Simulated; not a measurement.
# Hydrogen-ended nanocrystal of SiC, Si13C13H30, part 3 of 3

PAW.

## Step 4: PBE0 single point

in.yaml reads:

```yaml
crystal:
  lattice:
    - [18.800000, 0.000000, 0.000000]
    - [0.000000, 18.800000, 0.000000]
    - [0.000000, 0.000000, 18.800000]
  atoms:
    - { symbol: Si, position: [0.470589, 0.470631, 0.470343] }
    - { symbol: Si, position: [0.471202, 0.470849, 0.702833] }
    - { symbol: Si, position: [0.471170, 0.703108, 0.470686] }
    - { symbol: Si, position: [0.703080, 0.470793, 0.470284] }
    - { symbol: Si, position: [0.354347, 0.587251, 0.470902] }
    - { symbol: Si, position: [0.587072, 0.354267, 0.470487] }
    - { symbol: Si, position: [0.586484, 0.586302, 0.469942] }
    - { symbol: Si, position: [0.354461, 0.471050, 0.587070] }
    - { symbol: Si, position: [0.586919, 0.470892, 0.353797] }
    - { symbol: Si, position: [0.586543, 0.470339, 0.585977] }
    - { symbol: Si, position: [0.471066, 0.354278, 0.586846] }
    - { symbol: Si, position: [0.470841, 0.587189, 0.354035] }
    - { symbol: Si, position: [0.470646, 0.586432, 0.586136] }
    - { symbol: C, position: [0.297605, 0.529295, 0.529197] }
    - { symbol: C, position: [0.529163, 0.297485, 0.528761] }
    - { symbol: C, position: [0.528885, 0.529166, 0.297127] }
    - { symbol: C, position: [0.528877, 0.528745, 0.528411] }
    - { symbol: C, position: [0.413675, 0.413682, 0.530319] }
    - { symbol: C, position: [0.413863, 0.644476, 0.527507] }
    - { symbol: C, position: [0.644425, 0.413585, 0.527172] }
    - { symbol: C, position: [0.413563, 0.530570, 0.413470] }
    - { symbol: C, position: [0.413962, 0.527761, 0.644225] }
    - { symbol: C, position: [0.644326, 0.527564, 0.413070] }
    - { symbol: C, position: [0.530341, 0.413620, 0.413254] }
    - { symbol: C, position: [0.527908, 0.413598, 0.644047] }
    - { symbol: C, position: [0.527768, 0.644372, 0.413286] }
    - { symbol: H, position: [0.517064, 0.516517, 0.749777] }
    - { symbol: H, position: [0.425716, 0.425383, 0.750369] }
    - { symbol: H, position: [0.517158, 0.749783, 0.516504] }
    - { symbol: H, position: [0.425801, 0.750906, 0.425379] }
    - { symbol: H, position: [0.749982, 0.516636, 0.516008] }
    - { symbol: H, position: [0.750642, 0.425312, 0.424845] }
    - { symbol: H, position: [0.262555, 0.495964, 0.495855] }
    - { symbol: H, position: [0.262712, 0.562695, 0.562638] }
    - { symbol: H, position: [0.495747, 0.262486, 0.495449] }
    - { symbol: H, position: [0.562604, 0.262546, 0.562113] }
    - { symbol: H, position: [0.495427, 0.495836, 0.262184] }
    - { symbol: H, position: [0.562233, 0.562539, 0.262123] }
    - { symbol: H, position: [0.308427, 0.633783, 0.424610] }
    - { symbol: H, position: [0.633547, 0.308448, 0.424037] }
    - { symbol: H, position: [0.632776, 0.632399, 0.516289] }
    - { symbol: H, position: [0.379504, 0.379631, 0.496433] }
    - { symbol: H, position: [0.380470, 0.678617, 0.561943] }
    - { symbol: H, position: [0.678533, 0.380049, 0.561498] }
    - { symbol: H, position: [0.308717, 0.424690, 0.633706] }
    - { symbol: H, position: [0.633320, 0.424488, 0.307855] }
    - { symbol: H, position: [0.632768, 0.516753, 0.632074] }
    - { symbol: H, position: [0.379405, 0.496660, 0.379426] }
    - { symbol: H, position: [0.380537, 0.562183, 0.678350] }
    - { symbol: H, position: [0.678361, 0.561946, 0.379511] }
    - { symbol: H, position: [0.424755, 0.308428, 0.633423] }
    - { symbol: H, position: [0.424419, 0.633774, 0.308296] }
    - { symbol: H, position: [0.517202, 0.632554, 0.632191] }
    - { symbol: H, position: [0.496294, 0.379546, 0.379265] }
    - { symbol: H, position: [0.562338, 0.380066, 0.678063] }
    - { symbol: H, position: [0.562165, 0.678392, 0.379727] }
kpoints:
  mp_grid: { grid: [1, 1, 1] }
hamiltonian:
  xc: pbe0
scf:
  occupations: { method: fermi_dirac, width: 0.01 }
output:
  forces: true
  eigenvalues: true
  populations: true
  eigenstates: { kpoints: [[0, 0, 0]], e_range: [-6.0, 6.0], localisation: true }
```

Output:

```text
Pseudopotentials: kind: paw
Functional definition: PBE0
  parameter a = 0.25
  parameter kappa = 0.804
  parameter beta = 0.06672455060314922
  exchange = (1 - a)*pbe_x(kappa = kappa, mu = beta*pi^2/3) + a*exact_x
  correlation = pbe_c(beta = beta)
Crystal: 56 atoms, lattice volume = 6644.672 Å³
Basis set: ecut = 420 eV, 130003 PW (Γ), exchange–correlation on 256×256×256 points (8 copies of the dense FFT grid, shifted against one another)
Bands: 123, of which v1, the nominal top of the filled ones, is band 67 counted from 1 (66 counted from 0)
Symmetry: 1 space group operations
Space group: P1 (ITA 1), of the structure as read, at distance tolerance 1.9e-4 Å
k-points: 1
Non-local potential: Si, projectors of the file, l = 0: 2, l = 1: 2, l = 2: 2
Non-local potential: C, projectors of the file, l = 0: 2, l = 1: 2, l = 2: 1
Non-local potential: H, projectors of the file, l = 0: 2, l = 1: 1
PAW form: soft (Blöchl's): semilocal exchange-correlation on the pseudo side does not see the compensation charge
PAW frozen core: Si, regenerated for the run's functional, and the local potential with it (the file was generated under x = pbe(κ = 0.804, μ = 0.2195149727645171), c = pbe(β = 0.06672455060314922))
PAW frozen core: C, regenerated for the run's functional, and the local potential with it (the file was generated under x = pbe(κ = 0.804, μ = 0.2195149727645171), c = pbe(β = 0.06672455060314922))
PAW one-centre angular grid: Si, 110 points (default); XC on 64 Gauss nodes
PAW one-centre angular grid: C, 110 points (default); XC on 64 Gauss nodes
PAW one-centre angular grid: H, 110 points (default); XC on 64 Gauss nodes
Initial density: superposition of atomic densities (neutral atoms: chi_scale 0, normalization atom), corrected by the library's trained network
Initial wavefunctions: pseudopotential atomic-orbital guess
Functional: x = pbe(κ = 0.804, μ = 0.2195149727645171), c = pbe(β = 0.06672455060314922), warm-up for x = 0.75 pbe(κ = 0.804, μ = 0.2195149727645171) + 0.25 exact, c = pbe(β = 0.06672455060314922)
SCF iter   1: F=—  HF=-12010.755008 eV  |F-HF|=—  |Δ(HF+E_count)|=         —  Δρ=1.41e-3  dr2=2.13e-1  ethr=1.77e-3  ⟨swp⟩=18.0  Hψ=1074  notcnv=0
preconditioner: auto → none  [insulator: Δε(μ)=4.784 eV  Ē_g=11.018 eV  σ=0.010 eV  W_gap=1.00  n_scr=340 (ndim 8)  ℏωp=5.3 eV  f_vac=0.861  D(μ)=0.00/eV (n_scr^D=0)]
SCF iter   2: F=—  HF=-12010.766314 eV  |F-HF|=—  |Δ(HF+E_count)|=   1.13e-2  Δρ=6.25e-4  dr2=8.26e-2  ethr=1.59e-4  ⟨swp⟩=7.0  Hψ=457  notcnv=0
iter 3 solved again at ethr=5.87e-6 eV; its pass at ethr=6.16e-5 eV (dr2=7.87e-3 eV) is discarded
SCF iter   3: F=—  HF=-12010.754311 eV  |F-HF|=—  |Δ(HF+E_count)|=   1.20e-2  Δρ=2.96e-4  dr2=7.98e-3  ethr=5.87e-6  ⟨swp⟩=8.0  Hψ=716  notcnv=0
SCF iter   4: F=-12010.762302 eV  HF=-12010.760802 eV  |F-HF|=1.50e-3  |Δ(HF+E_count)|=   6.49e-3  Δρ=1.07e-4  dr2=1.07e-3  ethr=5.87e-6  ⟨swp⟩=11.0  Hψ=521  notcnv=0
SCF 1 stopped early in 4 iterations: F = -12010.762302 eV  dr2 = 1.07e-3
Initial density: handed on by an earlier stage of this run
Initial wavefunctions: those handed on with the density
Functional: x = 0.75 pbe(κ = 0.804, μ = 0.2195149727645171) + 0.25 exact, c = pbe(β = 0.06672455060314922)
Exchange kernel: α = 0.2500, full range, Wigner–Seitz truncation, v(0) = 12113.1912 eV·Å³, q-mesh 1×1×1, nearest image of the exchange supercell L = 18.80 Å, pair-density grid 90×90×90, without the augmentation charges, whose exchange is taken in its separable form (sized by the pseudopotential files, 125×125×125 at the most)
Frozen-core exchange: fock
SCF iter   1: F=—  HF=-12022.927874 eV  |F-HF|=—  |Δ(HF+E_count)|=         —  Δρ=1.14e-3  dr2=5.19e-2  ethr=7.96e-6  ⟨swp⟩=20.0  Hψ=987  notcnv=8
preconditioner: auto → none  [insulator: Δε(μ)=6.645 eV  Ē_g=13.119 eV  σ=0.010 eV  W_gap=1.00  n_scr=340 (ndim 8)  ℏωp=5.3 eV  f_vac=0.870  D(μ)=0.00/eV (n_scr^D=0)]
SCF iter   2: F=—  HF=-12022.911539 eV  |F-HF|=—  |Δ(HF+E_count)|=   1.63e-2  Δρ=5.30e-4  dr2=1.32e-2  ethr=7.96e-6  ⟨swp⟩=20.0  Hψ=680  notcnv=1  defer=1
SCF iter   3: F=—  HF=-12022.955530 eV  |F-HF|=—  |Δ(HF+E_count)|=   4.40e-2  Δρ=1.60e-4  dr2=1.64e-3  ethr=6.36e-6  ⟨swp⟩=11.0  Hψ=551  notcnv=0  defer=2
SCF iter   4: F=—  HF=-12022.955072 eV  |F-HF|=—  |Δ(HF+E_count)|=   4.58e-4  Δρ=3.37e-5  dr2=2.15e-4  ethr=1.11e-6  ⟨swp⟩=7.0  Hψ=313  notcnv=0  defer=1
SCF iter   5: F=—  HF=-12022.955839 eV  |F-HF|=—  |Δ(HF+E_count)|=   7.67e-4  Δρ=3.03e-5  dr2=5.72e-5  ethr=9.42e-8  ⟨swp⟩=10.0  Hψ=501  notcnv=0
SCF iter   6: F=-12022.955823 eV  HF=-12022.955824 eV  |F-HF|=6.83e-7  |Δ(HF+E_count)|=   1.51e-5  Δρ=5.84e-6  dr2=5.92e-6  ethr=3.99e-8  ⟨swp⟩=3.0  Hψ=202  notcnv=0
SCF 2 stopped early in 6 iterations: F = -12022.955823 eV  dr2 = 5.92e-6
  Residual-converged pass: ⟨swp⟩=5.0  Hψ=321  notcnv=0  max |occ|·‖R‖ = 6.0e-6 eV (tolerance 6.7e-6 eV)  dr2=5.79e-6  dr2_onsite=3.11e-8  max |Δocc| = 0.0e0
hybrid outer 1: dexx = +5.249e-2 eV, tail = 2.93e-5 eV
SCF iter   1: F=—  HF=-12022.955483 eV  |F-HF|=—  |Δ(HF+E_count)|=         —  Δρ=5.95e-6  dr2=3.95e-6  ethr=1.09e-7  ⟨swp⟩=20.0  Hψ=579  notcnv=1
preconditioner: auto → none  [insulator: Δε(μ)=6.672 eV  Ē_g=13.113 eV  σ=0.010 eV  W_gap=1.00  n_scr=340 (ndim 8)  ℏωp=5.3 eV  f_vac=0.873  D(μ)=0.00/eV (n_scr^D=0)]
SCF iter   2: F=—  HF=-12022.955482 eV  |F-HF|=—  |Δ(HF+E_count)|=   1.24e-6  Δρ=2.31e-6  dr2=4.24e-7  ethr=2.66e-9  ⟨swp⟩=5.0  Hψ=236  notcnv=0  defer=1
SCF iter   3: F=—  HF=-12022.955483 eV  |F-HF|=—  |Δ(HF+E_count)|=   5.53e-7  Δρ=1.23e-6  dr2=1.00e-7  ethr=2.47e-10  ⟨swp⟩=6.0  Hψ=339  notcnv=0  defer=4
SCF iter   4: F=-12022.955483 eV  HF=-12022.955483 eV  |F-HF|=5.82e-9  |Δ(HF+E_count)|=   1.04e-8  Δρ=2.87e-7  dr2=6.83e-9  ethr=6.64e-11  ⟨swp⟩=7.0  Hψ=403  notcnv=0  defer=3
SCF 3 converged in 4 iterations: F = -12022.955483 eV  dr2 = 6.83e-9
  Residual-converged pass: ⟨swp⟩=3.0  Hψ=237  notcnv=0  max |occ|·‖R‖ = 1.7e-6 eV (tolerance 2.4e-6 eV)  dr2=7.02e-9  dr2_onsite=1.25e-10  max |Δocc| = 0.0e0
[... from here the SCF cycle lines were not kept, up to the last twenty ...]
hybrid outer 2: dexx = +7.147e-7 eV, tail = 1.56e-8 eV, Δε = 1.47e-3 eV (about 4.50e-5 eV left of the loop's levels), ΔF = 2.54e-3 eV/Å (tail 2.89e-4)
NSCF: frozen V_eff on 1 k-points
hybrid SCF converged: 2 outer / 10 inner (+4 warm-up), last move |dexx| = 7.15e-7 eV, tail = 1.56e-8 eV
Stability not checked: this state was not tested for a lower state beside it, because the functional holds exact exchange (a hybrid, or Hartree-Fock), whose exchange loop this test does not read (fock_operator; see scf.lower_state_search)
Free energy (F): -12022.955483 eV
Harris-Foulkes:  -12022.955483 eV  (|F-HF|=5.82e-9)
Internal energy: -12022.955483 eV  (E = F + TS)
E sigma→0 (E₀):  -12022.955483 eV
Fermi energy:    -3.332121 eV
--- Per-component energies (eV) ---
  E_band       = -1556.755235
  E_kinetic    = 2149.877465
  E_local      = -35238.030037  (includes V_loc(G=0)·N_el)
  E_nonlocal   = 712.495160
  E_hartree    = 16462.915181
  E_xc         = -1259.134458
  E_vxc        = -1355.972124  (∫ρ·V_xc dr)
  E_exx        = -306.190415  (= α·E_x^exact, valence–valence)
  E_paw        = -8046.610582  (= ΣΔE_a)
  E_vpaw       = -138.535931  (= ΣTr[D̂ρ^β])
  E_aug_tail   = -0.038138  (compensation charges beyond the density's cutoff)
  E_ewald      = 13502.719828
  E_core_change = -0.959483  (= ΣΔE_core)
  E_smearing   = -0.000000  (= −TS)
  E_closure    = -0.000003  (closes the sum)
  Σ components = -12022.955483   (vs F -12022.955483, Δ=1.82e-12)
--- Forces (eV/Å), atoms counted from 1 ---
  atom   1  Si    -0.02954097    -0.02941298    -0.03030845
  atom   2  Si    -0.00095009    -0.00036017     0.21627526
  atom   3  Si    -0.00085188     0.21815849    -0.00097765
  atom   4  Si     0.21486971    -0.00138322    -0.00062243
  atom   5  Si    -0.14636586     0.10345859    -0.09444329
  atom   6  Si     0.10277994    -0.14679767    -0.09288309
  atom   7  Si     0.12110275     0.12180151     0.05314939
  atom   8  Si    -0.14323084    -0.09232453     0.10493584
  atom   9  Si     0.10265051    -0.09208176    -0.14610991
  atom  10  Si     0.12219219     0.05613853     0.11838769
  atom  11  Si    -0.09384132    -0.14436805     0.10356543
  atom  12  Si    -0.09368393     0.10195180    -0.14506033
  atom  13  Si     0.05770524     0.11787451     0.11970087
  atom  14  C     -0.26971575    -0.00508850    -0.00743498
  atom  15  C     -0.00582139    -0.27351194    -0.00551931
  atom  16  C     -0.00790165    -0.00784597    -0.27288283
  atom  17  C      0.00779850     0.00699970     0.00855089
  atom  18  C     -0.12283534    -0.12164812    -0.12131219
  atom  19  C     -0.10720952     0.12848514     0.12541213
  atom  20  C      0.12936921    -0.10787964     0.12217282
  atom  21  C     -0.12268145    -0.12019418    -0.12309749
  atom  22  C     -0.10852261     0.12321924     0.12775154
  atom  23  C      0.12879454     0.12443125    -0.10814786
  atom  24  C     -0.12323812    -0.12223724    -0.12099764
  atom  25  C      0.12385374    -0.10929693     0.12678475
  atom  26  C      0.12182280     0.12605652    -0.10728263
  atom  27  H     -0.13180589    -0.13040114    -0.11891904
  atom  28  H      0.13222346     0.13251551    -0.12030961
  atom  29  H     -0.13292608    -0.11627254    -0.13132032
  atom  30  H      0.13097753    -0.12240615     0.13200961
  atom  31  H     -0.11645042    -0.13141695    -0.13074535
  atom  32  H     -0.12078603     0.13186911     0.13148928
  atom  33  H      0.18909405     0.17674615     0.17757718
  atom  34  H      0.19659279    -0.17996680    -0.18008351
  atom  35  H      0.17789197     0.18960205     0.17780025
  atom  36  H     -0.18045463     0.19501003    -0.17981124
  atom  37  H      0.17822686     0.17753150     0.18937917
  atom  38  H     -0.17832657    -0.17935086     0.19576554
  atom  39  H      0.11807461    -0.13820102     0.13444691
  atom  40  H     -0.13935328     0.11635842     0.13504276
  atom  41  H     -0.12753588    -0.12686896    -0.13975401
  atom  42  H      0.18924940     0.18841220     0.18699056
  atom  43  H      0.18024961    -0.19197220    -0.18722977
  atom  44  H     -0.19056954     0.18051243    -0.18633823
  atom  45  H      0.11538191     0.13524622    -0.13975752
  atom  46  H     -0.13898145     0.13493962     0.11782850
  atom  47  H     -0.12677102    -0.14056129    -0.12665912
  atom  48  H      0.18972917     0.18822697     0.18917674
  atom  49  H      0.18071478    -0.18873718    -0.19082799
  atom  50  H     -0.19101324    -0.18740143     0.18286246
  atom  51  H      0.13383571     0.11696742    -0.13873276
  atom  52  H      0.13531880    -0.13935430     0.11717555
  atom  53  H     -0.14108189    -0.12666039    -0.12581801
  atom  54  H      0.18981707     0.18848714     0.18766519
  atom  55  H     -0.18873504     0.18316391    -0.19155201
  atom  56  H     -0.18950252    -0.19048757     0.18266377
  max |Σ_I F_I| component: 3.79e-4 eV/Å
--- Band table (eV) ---
  k-point 0: bands = ["-20.9597", "-19.9716", "-19.9715", "-19.3000", "-18.9583", "-18.9583", "-18.7128", "-18.5090", "-18.5088", "-18.0307", "-17.9261", "-17.9258", "-17.8674", "-13.7002", "-13.5144", "-13.5137", "-13.4244", "-13.4233", "-13.3996", "-13.2102", "-13.1528", "-13.1381", "-13.1376", "-12.6034", "-12.6025", "-11.6601", "-11.3142", "-11.3139", "-11.0817", "-11.0814", "-10.9153", "-10.4757", "-10.3787", "-10.3786", "-10.0853", "-9.8508", "-9.8470", "-9.8464", "-9.7909", "-9.7907", "-9.4251", "-9.3776", "-9.3772", "-8.9944", "-8.8585", "-8.8579", "-8.6998", "-8.6615", "-8.6606", "-8.3552", "-8.2722", "-8.2716", "-8.2145", "-7.9324", "-7.9320", "-7.6471", "-7.6132", "-7.5515", "-7.5504", "-7.1647", "-7.1645", "-7.1182", "-7.1177", "-7.0957", "-6.8975", "-6.6685", "-6.6677", "0.0039", "0.0045", "0.0292", "0.3508", "0.5863", "0.6857", "0.6859", "0.7565", "0.7566", "0.8947", "0.9237", "0.9240", "1.0879", "1.0939", "1.1506", "1.2233", "1.2234", "1.2405", "1.2408", "1.2924", "1.2931", "1.2965", "1.3266", "1.3267", "1.3577", "1.4916", "1.5520", "1.5525", "1.6036", "1.6049", "1.6067", "1.6070", "1.7331", "1.7568", "1.7571", "1.8076", "1.8079", "1.8194", "1.8839", "1.9443", "1.9447", "2.0212", "2.0214", "2.0543", "2.0764", "2.0766", "2.2042", "2.2056", "2.3052", "2.3305", "2.3307", "2.3479", "2.3735", "2.3738", "2.4044", "2.4399"]
--- Löwdin populations: 56 sites ---
  site symbol       q [e]
     0     Si      2.8883
     1     Si      3.1433
     2     Si      3.1433
     3     Si      3.1433
     4     Si      2.9899
     5     Si      2.9898
     6     Si      3.0211
     7     Si      2.9899
     8     Si      2.9898
     9     Si      3.0211
    10     Si      2.9898
    11     Si      2.9899
    12     Si      3.0211
    13      C      4.8713
    14      C      4.8713
    15      C      4.8713
    16      C      5.0315
    17      C      4.9620
    18      C      4.9583
    19      C      4.9583
    20      C      4.9619
    21      C      4.9582
    22      C      4.9583
    23      C      4.9620
    24      C      4.9583
    25      C      4.9583
    26      H      1.1013
    27      H      1.1015
    28      H      1.1015
    29      H      1.1014
    30      H      1.1014
    31      H      1.1015
    32      H      0.7882
    33      H      0.7873
    34      H      0.7882
    35      H      0.7873
    36      H      0.7883
    37      H      0.7873
    38      H      1.1115
    39      H      1.1115
    40      H      1.1078
    41      H      0.7928
    42      H      0.7840
    43      H      0.7840
    44      H      1.1115
    45      H      1.1115
    46      H      1.1078
    47      H      0.7928
    48      H      0.7840
    49      H      0.7840
    50      H      1.1115
    51      H      1.1115
    52      H      1.1078
    53      H      0.7928
    54      H      0.7840
    55      H      0.7840
  spilling = 0.014839 (of n_electrons = 134.000000)
```

It took 2.1 min on 1 × data-centre GPU with 2 threads, shared host; peak host memory 6.2 GiB.

Top filled level -6.668 eV, lowest empty level 0.004 eV: 6.67 eV apart at the Γ point alone.

Frontier states and how far they spread:

```
level (eV)  spin  filling  atoms sharing it  main element  its share  largest atom
     -0.43  both     2.00              17.0             H       0.44    C17 (0.16)
     -0.23  both     2.00              27.6             C       0.48             –
      0.00  both     2.00              23.0             C       0.49    C18 (0.11)
      0.00  both     2.00              23.0             C       0.49    C21 (0.11)
      6.67  both     0.00              42.5             H       0.48             –
      6.67  both     0.00              42.5             H       0.48             –
      6.70  both     0.00              45.1             H       0.61             –
      7.02  both     0.00              37.3             H       0.79             –
```

On these atoms PBE0 leaves forces up to 0.33 eV/Å (on H48), as they were relaxed at another level of theory (and may have been on other k points).

## Step 5: Results

The summary covers parts 1 to 3.

```
             level           time  top filled to lowest empty (eV)
PBEsol, relaxation     16 s (GPU)                             4.70
             HSE06     62 s (GPU)                             5.93
              PBE0  2.1 min (GPU)                             6.67
```

```
     quantity                                value
   relaxation     4 recorded steps, 1.10 eV gained
largest shift                         0.12 Å (H55)
   mean bonds  C–H 1.106, C–Si 1.881, H–Si 1.505 Å
```

**Reading.** Relaxation gains 1.10 eV, with shifts up to 0.12 Å (H55). At the same k points, PBEsol gives a spacing 1.23 eV smaller than the 5.93 eV of HSE06.
